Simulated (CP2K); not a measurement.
# BSiH5O4 (SMILES BO[Si](O)(O)O) at PM3

Aim: the energy difference between two shapes of BSiH5O4 at PM3, from 2 runs. 

Program for the calculation: CP2K 2026.2.

6 further runs of the same task are left out: 2 that didn't finish, 4 set aside as unsound or not needed.

**1. The molecule**

The species is BSiH5O4 (11 atoms), meant as a singlet with charge 0. SMILES: `BO[Si](O)(O)O`. Geometry: a rough force-field guess. This is one conformer, not always the lowest.

Bond lengths: B1–O2 1.483 Å, O2–Si3 1.754 Å, Si3–O4 1.655 Å, Si3–O5 1.724 Å, Si3–O6 1.690 Å, B1–H7 1.149 Å, B1–H8 1.167 Å, O4–H9 1.032 Å, O5–H10 0.961 Å, O6–H11 0.980 Å. Some angles: B1–O2–Si3 108.5°, O2–Si3–O4 108.2°, O2–Si3–O5 107.4°, O2–Si3–O6 110.1°, O4–Si3–O5 108.8°, O4–Si3–O6 113.5°, O5–Si3–O6 108.8°, O2–B1–H7 119.8°, O2–B1–H8 116.7°, Si3–O4–H9 107.1°.

**2. Energy and gradient at PM3**

The input, job.py:

```python
import numpy as np
from ase import Atoms
from ase.calculators.cp2k import CP2K

atoms = Atoms(['B', 'O', 'Si', 'O', 'O', 'O', 'H', 'H', 'H', 'H', 'H'],
              positions=[(0.724400, -1.552900, 1.047400),
                         (1.279300, -0.270600, 0.550900),
                         (-0.008500, 0.626700, -0.231200),
                         (-1.114900, 1.053700, 0.923700),
                         (0.689100, 2.059300, -0.890400),
                         (-0.669100, -0.285500, -1.490900),
                         (0.702000, -2.470500, 0.357000),
                         (0.271300, -1.545800, 2.123200),
                         (-1.800200, 0.284200, 0.986200),
                         (1.368400, 1.758100, -1.500100),
                         (-1.376400, 0.286200, -1.855200)])
atoms.set_cell([19.2, 20.5, 20.0])
atoms.center()
cp2k_input = """
&FORCE_EVAL
 METHOD QUICKSTEP
 &DFT
  ! Quickstep
  &QS
   METHOD PM3
   EPS_DEFAULT 1.0E-10
   &SE
    &COULOMB
     CUTOFF [angstrom] 50
     RC_RANGE [angstrom] 0
    &END COULOMB
    &EXCHANGE
     CUTOFF [angstrom] 50
     RC_RANGE [angstrom] 0
    &END EXCHANGE
   &END SE
  &END QS
  &POISSON
   PERIODIC NONE
   POISSON_SOLVER ANALYTIC
  &END POISSON
  ! self-consistent field
  &SCF
   SCF_GUESS ATOMIC
   EPS_SCF 1.0E-06
   MAX_SCF 50
   &OT
    MINIMIZER CG
    PRECONDITIONER FULL_ALL
   &END OT
   &OUTER_SCF
    EPS_SCF 1.0E-06
    MAX_SCF 8
   &END OUTER_SCF
  &END SCF
  ! extra output
  &PRINT
   &MOMENTS
    PERIODIC F
    REFERENCE COM
    MAX_MOMENT 1
   &END MOMENTS
   &MO_CUBES
    NLUMO 1
    NHOMO -1
    WRITE_CUBE F
   &END MO_CUBES
   &HIRSHFELD OFF
   &END HIRSHFELD
  &END PRINT
 &END DFT
 ! atoms, cell and kinds
 &SUBSYS
 &END SUBSYS
&END FORCE_EVAL
"""
calc = CP2K(command="cp2k.psmp -s", label="qs", inp=cp2k_input, basis_set=None, basis_set_file=None, potential_file=None, pseudo_potential=None, xc=None, cutoff=None, max_scf=None, charge=None, uks=False,
            force_eval_method=None, print_level="LOW", poisson_solver=None, stress_tensor=False)
atoms.calc = calc
e = atoms.get_potential_energy()
f = atoms.get_forces()
print(f"energy = {e:.6f} eV")
print("forces (eV/angstrom):")
for s, v in zip(atoms.get_chemical_symbols(), f):
    print(f"{s:2s} {v[0]:10.5f} {v[1]:10.5f} {v[2]:10.5f}")
```

The run is started by

```console
$ OMP_NUM_THREADS=1 python job.py
```

The program printed:

```text
energy = -1388.119465 eV
forces (eV/angstrom):
B     1.38382    3.43198   -0.70679
O    -2.60050   -1.42732   -0.26491
Si    3.32327    0.00176    0.24438
O    -3.22568   -2.58620    0.60101
O     0.05766   -1.48650   -0.12070
O    -1.40927    1.23690   -0.37284
H     0.01563   -1.06857   -0.63066
H    -0.26457   -0.22970    0.64419
H     2.08284    2.74765    0.12034
H    -0.31995    0.60008    0.37593
H     0.95675   -1.22008    0.11006
```

qs.out:

```text
CP2K| version string:                                       CP2K version 2026.2
 CP2K| Input file name                                                    qs.inp

 GLOBAL| Basis set file name                                           BASIS_SET
 GLOBAL| Potential file name                                           POTENTIAL
 GLOBAL| Coordinate file name                                      __STD_INPUT__
 GLOBAL| Method name                                                        CP2K
 GLOBAL| Project name                                                         qs
 GLOBAL| Run type                                                   ENERGY_FORCE
 GLOBAL| FFT library                                                       FFTW3
 GLOBAL| Diagonalization library                                       ScaLAPACK
 GLOBAL| Global print level                                                  LOW
 GLOBAL| Total number of message passing processes                             1
 GLOBAL| Number of threads for this process                                    1
 GLOBAL| CPU model name           Intel(R) Xeon(R) Platinum 8259CL CPU @ 2.50GHz

 GENERATE|  Preliminary Number of Bonds generated:                             0
 GENERATE|  Achieved consistency in connectivity generation.

 *** WARNING in qs_kind_types.F:2264 :: Information provided in the input ***
 *** file regarding BASIS for KIND <B> will be ignored!                   ***

 *** WARNING in qs_kind_types.F:2264 :: Information provided in the input ***
 *** file regarding BASIS for KIND <O> will be ignored!                   ***

 *** WARNING in qs_kind_types.F:2264 :: Information provided in the input ***
 *** file regarding BASIS for KIND <Si> will be ignored!                  ***

 *** WARNING in qs_kind_types.F:2264 :: Information provided in the input ***
 *** file regarding BASIS for KIND <H> will be ignored!                   ***

[... 64 lines left out ...]
  Step     Update method      Time    Convergence         Total energy    Change
[... 14 lines left out ...]
  Total energy [eV]:                                        -1388.11946384017915
[... 2 lines left out ...]
  Heat of formation [kcal/mol]:                              -306.09583525521310
[... 1 line left out ...]
  outer SCF iter =    1 RMS gradient =   0.16E-04 energy =        -51.0124538744
[... 10 lines left out ...]
  Step     Update method      Time    Convergence         Total energy    Change
[... 7 lines left out ...]
  *** SCF run converged in     3 steps ***
[... 6 lines left out ...]
  Total energy [eV]:                                        -1388.11946478463256
[... 2 lines left out ...]
  Heat of formation [kcal/mol]:                              -306.09585703482622
[... 1 line left out ...]
  outer SCF iter =    2 RMS gradient =   0.98E-06 energy =        -51.0124539091
  outer SCF loop converged in   2 iterations or  104 steps

 SE_DIPOLE| Dipole type                                             non-periodic
 SE_DIPOLE| Moment [a.u.]           0.63175294       0.52314611       0.40378229
 SE_DIPOLE| Moment [Debye]          1.60575566       1.32970464       1.02631211
 SE_DIPOLE| Derivative [a.u.]       0.00000000       0.00000000       0.00000000

 *** WARNING in qs_scf_post_se.F:140 :: Printing of MO cube files not ***
 *** implemented for Semi-Empirical method.                           ***

 ENERGY| Total FORCE_EVAL ( QS ) energy [hartree]            -51.012453909175989

 -------------------------------------------------------------------------------
 -                                                                             -
 -                                T I M I N G                                  -
 -                                                                             -
 -------------------------------------------------------------------------------
 SUBROUTINE                       CALLS  ASD         SELF TIME        TOTAL TIME
                                MAXIMUM       AVERAGE  MAXIMUM  AVERAGE  MAXIMUM
 CP2K                                 1  1.0    0.080    0.080    1.163    1.163
 qs_forces                            1  2.0    0.000    0.000    1.068    1.068
 qs_energies                          1  3.0    0.000    0.000    1.062    1.062
 scf_env_do_scf                       1  4.0    0.000    0.000    1.057    1.057
 scf_env_do_scf_inner_loop          104  5.0    0.008    0.008    1.038    1.038
 qs_scf_new_mos                     104  6.0    0.001    0.001    0.927    0.927
 qs_scf_loop_do_ot                  104  7.0    0.001    0.001    0.926    0.926
 ot_scf_mini                        104  8.0    0.002    0.002    0.863    0.863
 dbcsr_multiply_generic            1463 11.0    0.048    0.048    0.749    0.749
 ot_mini                            104  9.0    0.001    0.001    0.414    0.414
 make_m2s                          2926 12.0    0.025    0.025    0.351    0.351
 qs_ot_get_p                        106  9.0    0.001    0.001    0.342    0.342
 qs_ot_get_derivative                53 10.0    0.001    0.001    0.341    0.341
 qs_ot_get_derivative_diag           49 11.0    0.001    0.001    0.252    0.252
 make_images                       2926 13.0    0.049    0.049    0.218    0.218
 -------------------------------------------------------------------------------

 -------------------------------------------------------------------------------
```

Wall time 2.9 s (1 thread of Intel Xeon Platinum 8259CL at 2.50GHz (Skylake/Cascade Lake), shared host); peak memory 0.19 GiB.

**3. The distorted shape, same level**

The input, job.py:

```python
import numpy as np
from ase import Atoms
from ase.calculators.cp2k import CP2K

atoms = Atoms(['B', 'O', 'Si', 'O', 'O', 'O', 'H', 'H', 'H', 'H', 'H'],
              positions=[(0.711558, -1.554326, 1.062077),
                         (1.294707, -0.259631, 0.544199),
                         (-0.019275, 0.631955, -0.263787),
                         (-1.115903, 1.061015, 0.934603),
                         (0.700260, 2.028169, -0.878950),
                         (-0.691069, -0.272118, -1.473388),
                         (0.698634, -2.496493, 0.378013),
                         (0.251391, -1.532281, 2.143305),
                         (-1.823137, 0.303138, 1.022832),
                         (1.374761, 1.742725, -1.531430),
                         (-1.390588, 0.280572, -1.838306)])
atoms.set_cell([19.2, 20.5, 20.0])
atoms.center()
inp = """
&FORCE_EVAL
    METHOD QS
    &DFT
        &QS
            METHOD PM3
            EPS_DEFAULT 1.0E-10
            &SE
                &COULOMB
                    CUTOFF [angstrom] 50
                    RC_RANGE [angstrom] 0
                &END COULOMB
                &EXCHANGE
                    CUTOFF [angstrom] 50
                    RC_RANGE [angstrom] 0
                &END EXCHANGE
            &END SE
        &END QS
        &POISSON
            PERIODIC NONE
            POISSON_SOLVER ANALYTIC
        &END POISSON
        &SCF
            SCF_GUESS ATOMIC
            EPS_SCF 1.0E-06
            MAX_SCF 50
            &OT
                MINIMIZER CG
                PRECONDITIONER FULL_ALL
            &END OT
            &OUTER_SCF
                EPS_SCF 1.0E-06
                MAX_SCF 8
            &END OUTER_SCF
        &END SCF
        &PRINT
            &MOMENTS
                PERIODIC F
                REFERENCE COM
                MAX_MOMENT 1
            &END MOMENTS
            &MO_CUBES
                NLUMO 1
                NHOMO -1
                WRITE_CUBE F
            &END MO_CUBES
            &HIRSHFELD OFF
            &END HIRSHFELD
        &END PRINT
    &END DFT
    &SUBSYS
    &END SUBSYS
&END FORCE_EVAL
"""
cp2k = CP2K(command="cp2k.psmp -s", label="job", inp=inp, basis_set=None, basis_set_file=None, potential_file=None, pseudo_potential=None, xc=None, cutoff=None, max_scf=None, charge=None, uks=False,
            force_eval_method=None, print_level="LOW", poisson_solver=None, stress_tensor=False)
atoms.calc = cp2k
e = atoms.get_potential_energy()
f = atoms.get_forces()
print(f"energy = {e:.6f} eV")
print("forces (eV/angstrom):")
for s, v in zip(atoms.get_chemical_symbols(), f):
    print(f"{s:2s} {v[0]:10.5f} {v[1]:10.5f} {v[2]:10.5f}")
```

The run is started by

```console
$ OMP_NUM_THREADS=1 python job.py
```

The program printed:

```text
energy = -1387.974104 eV
forces (eV/angstrom):
B     1.51706    3.46721   -0.99572
O    -3.30939   -1.63901   -0.37947
Si    3.37720   -0.45758    2.54294
O    -2.96499   -2.82093    0.19788
O     1.01457   -0.71263   -1.24749
O    -1.33090    0.16979   -0.98766
H     0.02086   -0.66080   -0.35057
H    -0.19021   -0.19764    0.43059
H     2.41693    2.85917   -0.07655
H    -0.93668    0.79024    1.04058
H     0.38556   -0.79783   -0.17454
```

job.out:

```text
CP2K| version string:                                       CP2K version 2026.2
 CP2K| Input file name                                                   job.inp

 GLOBAL| Basis set file name                                           BASIS_SET
 GLOBAL| Potential file name                                           POTENTIAL
 GLOBAL| Coordinate file name                                      __STD_INPUT__
 GLOBAL| Method name                                                        CP2K
 GLOBAL| Project name                                                        job
 GLOBAL| Run type                                                   ENERGY_FORCE
 GLOBAL| FFT library                                                       FFTW3
 GLOBAL| Diagonalization library                                       ScaLAPACK
 GLOBAL| Global print level                                                  LOW
 GLOBAL| Total number of message passing processes                             1
 GLOBAL| Number of threads for this process                                    1
 GLOBAL| CPU model name           Intel(R) Xeon(R) Platinum 8259CL CPU @ 2.50GHz

 GENERATE|  Preliminary Number of Bonds generated:                             0
 GENERATE|  Achieved consistency in connectivity generation.

 *** WARNING in qs_kind_types.F:2264 :: Information provided in the input ***
 *** file regarding BASIS for KIND <B> will be ignored!                   ***

 *** WARNING in qs_kind_types.F:2264 :: Information provided in the input ***
 *** file regarding BASIS for KIND <O> will be ignored!                   ***

 *** WARNING in qs_kind_types.F:2264 :: Information provided in the input ***
 *** file regarding BASIS for KIND <Si> will be ignored!                  ***

 *** WARNING in qs_kind_types.F:2264 :: Information provided in the input ***
 *** file regarding BASIS for KIND <H> will be ignored!                   ***

[... 64 lines left out ...]
  Step     Update method      Time    Convergence         Total energy    Change
[... 14 lines left out ...]
  Total energy [eV]:                                        -1387.97410345245430
[... 2 lines left out ...]
  Heat of formation [kcal/mol]:                              -302.74374481563507
[... 1 line left out ...]
  outer SCF iter =    1 RMS gradient =   0.89E-05 energy =        -51.0071119782
[... 10 lines left out ...]
  Step     Update method      Time    Convergence         Total energy    Change
[... 7 lines left out ...]
  *** SCF run converged in     3 steps ***
[... 6 lines left out ...]
  Total energy [eV]:                                        -1387.97410391657422
[... 2 lines left out ...]
  Heat of formation [kcal/mol]:                              -302.74375551849630
[... 1 line left out ...]
  outer SCF iter =    2 RMS gradient =   0.63E-06 energy =        -51.0071119952
  outer SCF loop converged in   2 iterations or  104 steps

 SE_DIPOLE| Dipole type                                             non-periodic
 SE_DIPOLE| Moment [a.u.]           0.69528315       0.51164548       0.55123331
 SE_DIPOLE| Moment [Debye]          1.76723332       1.30047298       1.40109519
 SE_DIPOLE| Derivative [a.u.]       0.00000000       0.00000000       0.00000000

 *** WARNING in qs_scf_post_se.F:140 :: Printing of MO cube files not ***
 *** implemented for Semi-Empirical method.                           ***

 ENERGY| Total FORCE_EVAL ( QS ) energy [hartree]            -51.007111995274286

 -------------------------------------------------------------------------------
 -                                                                             -
 -                                T I M I N G                                  -
 -                                                                             -
 -------------------------------------------------------------------------------
 SUBROUTINE                       CALLS  ASD         SELF TIME        TOTAL TIME
                                MAXIMUM       AVERAGE  MAXIMUM  AVERAGE  MAXIMUM
 CP2K                                 1  1.0    0.070    0.070    1.217    1.217
 qs_forces                            1  2.0    0.000    0.000    1.125    1.125
 qs_energies                          1  3.0    0.000    0.000    1.118    1.118
 scf_env_do_scf                       1  4.0    0.000    0.000    1.112    1.112
 scf_env_do_scf_inner_loop          104  5.0    0.008    0.008    1.088    1.088
 qs_scf_new_mos                     104  6.0    0.001    0.001    0.972    0.972
 qs_scf_loop_do_ot                  104  7.0    0.001    0.001    0.971    0.971
 ot_scf_mini                        104  8.0    0.002    0.002    0.905    0.905
 dbcsr_multiply_generic            1463 11.0    0.049    0.049    0.791    0.791
 ot_mini                            104  9.0    0.001    0.001    0.438    0.438
 make_m2s                          2926 12.0    0.026    0.026    0.376    0.376
 qs_ot_get_derivative                53 10.0    0.000    0.000    0.359    0.359
 qs_ot_get_p                        106  9.0    0.001    0.001    0.355    0.355
 qs_ot_get_derivative_diag           49 11.0    0.001    0.001    0.267    0.267
 make_images                       2926 13.0    0.052    0.052    0.232    0.232
 -------------------------------------------------------------------------------

 -------------------------------------------------------------------------------
```

It took 3 s on 1 thread of Intel Xeon Platinum 8259CL at 2.50GHz (Skylake/Cascade Lake), shared host; peak memory 0.18 GiB.

**4. Summary of results**

At PM3:

| quantity | value |
| --- | --- |
| first shape: total energy | -51.01245 Eh |
| first shape: dipole moment | 2.32 D |
| first shape: heat of formation | -306.1 kcal/mol |
| distorted shape: total energy | -51.00711 Eh |
| distorted shape: dipole moment | 2.60 D |
| distorted shape: heat of formation | -302.7 kcal/mol |
| energy change with the atoms displaced | 0.145 eV |

What this shows: With the atoms displaced the energy rises by 0.15 eV (3.4 kcal/mol). The first shape isn't relaxed at this level, so the change isn't measured from a minimum.
